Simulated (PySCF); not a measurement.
# C₃H₁₀P₂Si₂: runs on many settings

Aim: see how C₃H₁₀P₂Si₂ (`C=CC[SiH]1P[SiH2]P1`) answers to the choice of functional, basis, grid and SCF options.

Computed with PySCF 2.14.0, with density-fitted response routines of our own, on a single molecule, in the gas phase or a continuum. Atoms count from 0, in the outputs and in this text.

### Step 1. Starting geometry

17 atoms, charge 0, multiplicity 1; geometry from: GFN2-xTB.

Bonds of the start (Å): C0–C1 1.32, C1–C2 1.49, C2–Si3 1.91, Si3–P4 2.27, P4–Si5 2.27, Si5–P6 2.26, P6–Si3 2.27, C0–H7 1.08, C0–H8 1.08, C1–H9 1.08, C2–H10 1.09, C2–H11 1.09, Si3–H12 1.47, P4–H13 1.38, Si5–H14 1.46, Si5–H15 1.46, P6–H16 1.38.

### Step 2. NMR shieldings: PBE0/pcSseg-1

The job: settings as JSON, then the geometry in Å.

```
{"job": {"kind": "nmr", "xc": "PBE0", "basis": "pcSseg-1"}, "charge": 0, "multiplicity": 1}
C     -2.197932     0.803013     0.920355
C     -1.645339     0.493553    -0.240551
C     -1.341374    -0.894448    -0.677823
Si     0.499548    -1.216015    -0.275357
P      1.711792     0.505579    -1.133621
Si     1.834975     1.107329     1.048851
P      0.768498    -0.690761     1.918556
H     -2.369587     1.823062     1.218988
H     -2.525534     0.040183     1.608251
H     -1.321804     1.273909    -0.920379
H     -1.514734    -1.013217    -1.745408
H     -1.958954    -1.612943    -0.142150
H      0.975016    -2.547445    -0.670232
H      2.908236    -0.188436    -1.130905
H      1.038826     2.310610     1.272772
H      3.210497     1.260338     1.522377
H      1.920872    -1.442279     2.065829
```

With the program's defaults for keys left out, this is: GIAO PBE0/pcSseg-1 NMR shielding, non-relativistic, gas phase.

The run is started by

```sh
> OMP_NUM_THREADS=1 python probes_run.py task.json out
```

This one command runs all jobs of the session in turn.

Output:

```text
coarse grid: 15960 points
cycle   1  E = -1381.2374817363  dE =  6.072e-01  |g| = 3.904e-01  |ddm| = 3.866e+00
cycle   2  E = -1381.2266958415  dE =  1.079e-02  |g| = 4.367e-01  |ddm| = 9.551e-01
cycle   3  E = -1381.2808095270  dE = -5.411e-02  |g| = 3.375e-02  |ddm| = 5.694e-01
cycle   4  E = -1381.2810733326  dE = -2.638e-04  |g| = 1.582e-02  |ddm| = 7.472e-02
cycle   5  E = -1381.2811446268  dE = -7.129e-05  |g| = 6.293e-03  |ddm| = 3.229e-02
cycle   6  E = -1381.2811541853  dE = -9.559e-06  |g| = 2.605e-03  |ddm| = 8.847e-03
final grid: 135048 points
cycle   7  E = -1381.3211657352  dE = -2.404e-05  |g| = 9.092e-03  |ddm| = 3.639e-02
cycle   8  E = -1381.3211414524  dE =  2.428e-05  |g| = 1.308e-02  |ddm| = 2.466e-02
cycle   9  E = -1381.3211875229  dE = -4.607e-05  |g| = 1.792e-03  |ddm| = 1.472e-02
cycle  10  E = -1381.3211883586  dE = -8.356e-07  |g| = 1.837e-04  |ddm| = 1.770e-03
cycle  11  E = -1381.3211883660  dE = -7.482e-09  |g| = 7.712e-05  |ddm| = 3.197e-04
cycle  12  E = -1381.3211883677  dE = -1.656e-09  |g| = 1.620e-05  |ddm| = 1.382e-04
cycle  13  E = -1381.3211883678  dE = -7.844e-11  |g| = 2.966e-06  |ddm| = 2.951e-05
converged SCF energy = -1381.3211883678

GIAO shielding tensors (ppm)
atom      isotropic    diamagn.    paramagn.     s11        s22        s33       span
  0 C       59.897     253.852    -193.956    -52.624     73.710    158.605    211.229
  1 C       48.916     259.370    -210.454    -70.867     52.476    165.138    236.004
  2 C      159.396     252.952     -93.556    151.479    156.063    170.646     19.167
  3 Si     367.130     880.987    -513.856    300.725    384.030    416.636    115.911
  4 P      546.697     968.730    -422.033    387.828    615.025    637.238    249.410
  5 Si     411.478     880.101    -468.623    375.442    425.867    433.126     57.685
  6 P      549.182     968.736    -419.555    384.967    617.860    644.718    259.751
  7 H       25.939      30.100      -4.161     22.443     25.579     29.795      7.352
  8 H       25.897      31.180      -5.283     21.425     25.625     30.640      9.215
  9 H       25.134      33.012      -7.878     22.879     24.736     27.786      4.907
 10 H       29.664      30.639      -0.975     25.942     27.077     35.972     10.030
 11 H       29.956      31.467      -1.511     26.067     27.710     36.092     10.026
 12 H       26.229      30.656      -4.427     22.575     24.811     31.301      8.726
 13 H       29.202      31.587      -2.385     26.302     26.659     34.646      8.344
 14 H       27.128      29.901      -2.773     24.303     25.128     31.952      7.650
 15 H       26.738      29.549      -2.811     23.667     24.092     32.456      8.789
 16 H       29.305      31.604      -2.299     26.093     27.035     34.786      8.692
```

Run time: 32 s. Hardware: 1 thread of Arm Neoverse V1, shared host; peak memory 0.9 GiB.

Shifts follow as δ = σ(reference) − σ, with reference shieldings (ppm) from runs at the same level and on the same kind of geometry: ¹H TMS 31.72, ¹³C TMS 186.9, ²⁹Si TMS 349.2, ³¹P H3PO4 318.4. The references are single molecules in the gas phase, so shifts against H2O, NH3, PH3, H3PO4 or CFCl3 are not on the usual liquid scales and can be off by tens of ppm. Atoms listed in one row are averaged.

| atoms | environment | σ (ppm) | δ (ppm) | δ scaled to CDCl3 |
| --- | --- | --- | --- | --- |
| C1 | alkene CH | 48.9 | 138.0 | 132.8 |
| C0 | terminal =CH2 carbon | 59.9 | 127.0 | 122.1 |
| C2 | allylic sp3 CH2 bonded to Si | 159.4 | 27.5 | 25.0 |
| H9 | hydrogen on an alkene CH | 25.13 | 6.58 | 6.31 |
| H8 | hydrogen on a terminal =CH2 carbon | 25.90 | 5.82 | 5.59 |
| H7 | hydrogen on a terminal =CH2 carbon | 25.94 | 5.78 | 5.55 |
| H12 | hydrogen on a silicon bonded to C, 2 P, in a 4-membered ring | 26.23 | 5.49 | – |
| H15 | hydrogen on a silicon bonded to 2 P, in a 4-membered ring | 26.74 | 4.98 | – |
| H14 | hydrogen on a silicon bonded to 2 P, in a 4-membered ring | 27.13 | 4.59 | – |
| H13, H16 | hydrogen on a phosphorus bonded to 2 Si, in a 4-membered ring | 29.25 | 2.46 | – |
| H10, H11 | hydrogen on an allylic sp3 CH2 bonded to Si | 29.81 | 1.91 | 1.90 |
| Si3 | silicon bonded to C, 2 P, H, in a 4-membered ring | 367.1 | -18.0 | – |
| Si5 | silicon bonded to 2 P, 2 H, in a 4-membered ring | 411.5 | -62.3 | – |
| P4, P6 | phosphorus bonded to 2 Si, H, in a 4-membered ring | 547.9 | -229.6 | – |

The scaled column applies a straight-line fit of computed shieldings to shifts measured in CDCl3 (root-mean-square error 0.16 ppm for H, 1.9 ppm for C).

The run also stored atomic charges by several schemes (e):

| atoms | Mulliken | IAO | Hirshfeld | ESP fit |
| --- | --- | --- | --- | --- |
| C0 | -0.13 | -0.32 | -0.10 | -0.54 |
| C1 | -0.30 | -0.14 | -0.04 | 0.05 |
| C2 | -0.42 | -0.53 | -0.16 | -0.48 |
| Si3 | 0.33 | 0.58 | 0.27 | 0.58 |
| P4, P6 | -0.30 | -0.25 | -0.10 | -0.45 |
| Si5 | 0.30 | 0.43 | 0.23 | 0.49 |

Mayer bond orders: C0–C1 1.94, C1–C2 1.04, C2–Si3 0.86, Si3–P4 0.95, P4–Si5 0.91, Si5–P6 0.91, P6–Si3 0.95.

Ring of atoms Si3, P4, Si5, P6: NICS(0) 2.0, NICS(1) -0.7, NICS(1)zz 10.3 ppm (means of both faces). The ring holds saturated atoms, so no π current runs round it: these values come from its σ bonds, any local π bonds and neighbouring rings, and say nothing of aromaticity.

The two faces differ (NICS(1)zz 14.5 and 6.1 ppm, in the same order).

In rings of three or four atoms NICS is ruled by the nearby σ bonds, so it says little on aromaticity.

### Step 3. TDDFT and polarisability: PBE0/def2-SVPD

The job, as its differences from that of step 2:

```diff
@@ -1,2 +1,2 @@
-{"job": {"kind": "nmr", "xc": "PBE0", "basis": "pcSseg-1"}, "charge": 0, "multiplicity": 1}
+{"job": {"kind": "uv", "xc": "PBE0", "basis": "def2-SVPD", "nstates": 6, "ntriplets": 2}, "charge": 0, "multiplicity": 1}
 C     -2.197932     0.803013     0.920355
```

With the program's defaults for keys left out, this is: TDDFT PBE0/def2-SVPD, vertical, gas phase, core orbitals frozen in the response.

Output:

```text
coarse grid: 15960 points
cycle   1  E = -1380.7258166289  dE =  5.541e-01  |g| = 3.625e-01  |ddm| = 5.707e+00
cycle   2  E = -1380.7161412133  dE =  9.675e-03  |g| = 4.048e-01  |ddm| = 1.413e+00
cycle   3  E = -1380.7649797780  dE = -4.884e-02  |g| = 3.822e-02  |ddm| = 7.387e-01
cycle   4  E = -1380.7653949158  dE = -4.151e-04  |g| = 1.863e-02  |ddm| = 1.310e-01
cycle   5  E = -1380.7655260216  dE = -1.311e-04  |g| = 4.043e-03  |ddm| = 5.185e-02
cycle   6  E = -1380.7655310173  dE = -4.996e-06  |g| = 1.745e-03  |ddm| = 1.176e-02
final grid: 135048 points
cycle   7  E = -1380.9268907306  dE = -2.807e-05  |g| = 7.720e-03  |ddm| = 1.203e-01
cycle   8  E = -1380.9268742896  dE =  1.644e-05  |g| = 1.082e-02  |ddm| = 3.160e-02
cycle   9  E = -1380.9269078184  dE = -3.353e-05  |g| = 1.627e-03  |ddm| = 1.847e-02
cycle  10  E = -1380.9269085520  dE = -7.336e-07  |g| = 1.487e-04  |ddm| = 2.873e-03
cycle  11  E = -1380.9269085569  dE = -4.868e-09  |g| = 8.219e-05  |ddm| = 5.257e-04
cycle  12  E = -1380.9269085590  dE = -2.083e-09  |g| = 1.796e-05  |ddm| = 2.033e-04
cycle  13  E = -1380.9269085591  dE = -1.064e-10  |g| = 3.773e-06  |ddm| = 5.437e-05
converged SCF energy = -1380.9269085591

Static polarisability (au): isotropic 138.904, principal 127.557 141.357 147.798

Singlet excitations
state   eV       nm        f      main configurations
  1   4.5800    270.7   0.00189   H->L 0.97
  2   4.6671    265.7   0.00041   H->L+1 0.99
  3   4.7321    262.0   0.00087   H->L+2 0.97
  4   5.5436    223.7   0.00531   H->L+3 0.94
  5   5.6615    219.0   0.00107   H-1->L+1 0.89
  6   5.7771    214.6   0.02772   H-1->L 0.82, H-1->L+2 0.10

Triplet excitations (Tamm-Dancoff, eV): 4.0918 4.1872
```

Run time: 40 s. Hardware: 1 thread of Arm Neoverse V1, shared host; peak memory 0.94 GiB.

Frontier orbitals and where they lie:

| orbital | eV | atoms |
| --- | --- | --- |
| HOMO−3 | -8.24 | P6 29 %, P4 28 %, Si5 10 % |
| HOMO−2 | -8.04 | Si3 17 %, Si5 16 %, P6 16 % |
| HOMO−1 | -7.28 | C0 29 %, C1 23 %, C2 15 % |
| HOMO | -6.36 | P6 39 %, P4 38 %, Si3 7 % |
| LUMO | -0.59 | Si3 15 %, P4 14 %, Si5 14 % |
| LUMO+1 | -0.54 | Si5 24 %, Si3 20 %, P4 16 % |
| LUMO+2 | -0.44 | P4 17 %, Si5 17 %, Si3 15 % |

With each of the 6 states as a Gaussian band of 0.4 eV half-width at 1/e, the curve within the window shown has maxima at 267 nm (ε 130), 216 nm (ε 1,300) L/(mol cm). Beyond the last state computed it falls off for lack of states. The curve at chosen wavelengths:

| nm | ε (L/mol/cm) |
| --- | --- |
| 204 | 691 |
| 208 | 1008 |
| 213 | 1280 |
| 217 | 1316 |
| 221 | 1194 |
| 225 | 971 |
| 230 | 658 |
| 234 | 443 |
| 238 | 286 |
| 243 | 169 |
| 247 | 124 |
| 251 | 109 |
| 255 | 110 |
| 260 | 119 |
| 264 | 125 |
| 268 | 126 |
| 272 | 121 |
| 277 | 108 |
| 281 | 94 |
| 285 | 78 |
| 290 | 59 |
| 294 | 45 |
| 298 | 33 |
| 302 | 24 |
| 307 | 15 |
| 311 | 10 |

Further results of this job:

| property | computed |
| --- | --- |
| dipole moment (D) | 0.71 |
| polarisability (Å³) | 20.58 |
| HOMO–LUMO gap (eV) | 5.77 |
| −ε(HOMO) (eV) | 6.36 |

### Step 4. Ultraviolet spectrum: WP04/def2-SVPD

The job, as its differences from that of step 3:

```diff
@@ -1,2 +1,2 @@
-{"job": {"kind": "uv", "xc": "PBE0", "basis": "def2-SVPD", "nstates": 6, "ntriplets": 2}, "charge": 0, "multiplicity": 1}
+{"job": {"kind": "uv", "xc": "WP04", "basis": "def2-SVPD", "nstates": 3, "ntriplets": 0, "tda": true, "scf": {"damp": 0.2}}, "charge": 0, "multiplicity": 1}
 C     -2.197932     0.803013     0.920355
```

Level: TDA WP04/def2-SVPD, vertical, gas phase, core orbitals frozen in the response.

Output:

```text
damping 0.20 in the first 6 cycles
final grid: 135048 points
cycle   1  E = -1398.1643012600  dE =  4.554e-01  |g| = 5.654e-01  |ddm| = 6.664e+00
cycle   2  E = -1398.1977541646  dE = -3.345e-02  |g| = 4.584e-01  |ddm| = 1.930e+00
cycle   3  E = -1398.2110255561  dE = -1.327e-02  |g| = 4.044e-01  |ddm| = 1.463e+00
cycle   4  E = -1398.2161588973  dE = -5.133e-03  |g| = 3.762e-01  |ddm| = 1.351e+00
cycle   5  E = -1398.2206297724  dE = -4.471e-03  |g| = 3.554e-01  |ddm| = 1.284e+00
cycle   6  E = -1398.1699296156  dE =  5.070e-02  |g| = 5.264e-01  |ddm| = 1.583e+00
cycle   7  E = -1398.0719314990  dE =  9.800e-02  |g| = 7.608e-01  |ddm| = 2.348e+00
cycle   8  E = -1398.2604949903  dE = -1.886e-01  |g| = 3.311e-02  |ddm| = 1.433e+00
cycle   9  E = -1398.2605753523  dE = -8.036e-05  |g| = 3.028e-02  |ddm| = 1.209e-01
cycle  10  E = -1398.2608413096  dE = -2.660e-04  |g| = 8.631e-03  |ddm| = 5.936e-02
cycle  11  E = -1398.2608633717  dE = -2.206e-05  |g| = 1.242e-03  |ddm| = 1.479e-02
cycle  12  E = -1398.2608638506  dE = -4.789e-07  |g| = 4.602e-04  |ddm| = 3.896e-03
cycle  13  E = -1398.2608639314  dE = -8.082e-08  |g| = 7.615e-05  |ddm| = 1.207e-03
cycle  14  E = -1398.2608639334  dE = -1.914e-09  |g| = 2.746e-05  |ddm| = 2.307e-04
cycle  15  E = -1398.2608639336  dE = -2.458e-10  |g| = 5.218e-06  |ddm| = 6.934e-05
converged SCF energy = -1398.2608639336

Static polarisability (au): isotropic 131.625, principal 120.623 133.932 140.319

Singlet excitations
state   eV       nm        f      main configurations
  1   4.6171    268.5   0.00270   H->L 0.99
  2   4.7749    259.7   0.00041   H->L+1 0.97
  3   4.8642    254.9   0.00078   H->L+2 0.97
```

It took 39 s on 1 thread of Arm Neoverse V1, shared host; peak memory 0.94 GiB.

In short: HOMO -7.42 eV, LUMO -2.29 eV; lowest singlet 4.62 eV.

### Step 5. Shielding tensors: OLYP/def2-SVPD in dimethylsulfoxide

The job, as its differences from that of step 4:

```diff
@@ -1,2 +1,2 @@
-{"job": {"kind": "uv", "xc": "WP04", "basis": "def2-SVPD", "nstates": 3, "ntriplets": 0, "tda": true, "scf": {"damp": 0.2}}, "charge": 0, "multiplicity": 1}
+{"job": {"kind": "nmr", "xc": "OLYP", "basis": "def2-SVPD", "solvent": "dimethylsulfoxide", "pop": true, "scf": {"conv": 1e-07, "level_shift": 0.1}}, "charge": 0, "multiplicity": 1}
 C     -2.197932     0.803013     0.920355
```

With the program's defaults for keys left out, this is: GIAO OLYP/def2-SVPD NMR shielding, non-relativistic, IEF-PCM dimethylsulfoxide.

Output:

```text
final grid: 135048 points
cycle   1  E = -1381.4649718584  dE =  3.924e-01  |g| = 3.972e-01  |ddm| = 5.970e+00
cycle   2  E = -1381.4650775938  dE = -1.057e-04  |g| = 4.201e-01  |ddm| = 1.746e+00
cycle   3  E = -1381.5147767602  dE = -4.970e-02  |g| = 5.669e-02  |ddm| = 6.281e-01
cycle   4  E = -1381.5159669113  dE = -1.190e-03  |g| = 1.658e-02  |ddm| = 1.929e-01
cycle   5  E = -1381.5160468425  dE = -7.993e-05  |g| = 4.105e-03  |ddm| = 5.227e-02
cycle   6  E = -1381.5160498493  dE = -3.007e-06  |g| = 2.868e-03  |ddm| = 1.441e-02
cycle   7  E = -1381.5160519944  dE = -2.145e-06  |g| = 6.210e-04  |ddm| = 5.963e-03
cycle   8  E = -1381.5160521168  dE = -1.224e-07  |g| = 1.621e-04  |ddm| = 2.124e-03
cycle   9  E = -1381.5160521241  dE = -7.313e-09  |g| = 4.007e-05  |ddm| = 4.449e-04
level shift removed, Fock matrix diagonalised once more
converged SCF energy = -1381.5160521241

GIAO shielding tensors (ppm)
atom      isotropic    diamagn.    paramagn.     s11        s22        s33       span
  0 C       81.971     275.772    -193.801    -12.659     90.873    167.699    180.358
  1 C       63.173     245.869    -182.696    -40.238     61.187    168.571    208.809
  2 C      164.056     268.210    -104.154    155.503    161.987    174.678     19.175
  3 Si     410.424     889.674    -479.251    352.786    423.323    455.162    102.376
  4 P      596.153     971.991    -375.838    463.811    658.143    666.505    202.694
  5 Si     444.052     886.065    -442.013    409.352    458.986    463.818     54.466
  6 P      599.834     972.186    -372.352    461.049    660.540    677.914    216.865
  7 H       26.232      27.947      -1.715     23.092     26.081     29.522      6.430
  8 H       26.204      38.047     -11.843     22.100     26.120     30.393      8.293
  9 H       25.002      42.625     -17.623     22.680     24.733     27.592      4.912
 10 H       29.500      26.584       2.916     26.179     27.094     35.227      9.048
 11 H       29.718      29.629       0.089     26.101     27.754     35.300      9.199
 12 H       25.934      31.885      -5.951     22.625     24.520     30.657      8.031
 13 H       28.891      29.792      -0.900     26.168     26.627     33.879      7.710
 14 H       27.104      34.054      -6.951     24.613     25.199     31.499      6.886
 15 H       26.509      30.353      -3.844     23.683     24.049     31.795      8.111
 16 H       29.008      29.805      -0.796     25.974     27.003     34.049      8.075
```

Run time: 37 s. Hardware: 1 thread of Arm Neoverse V1, shared host; peak memory 0.99 GiB.

In short: σ C1 63.2, C0 82.0, C2 164.1, Si3 410.4, H9 25.00, H12 25.93 ppm.

(Continued in part 2 of 2.)
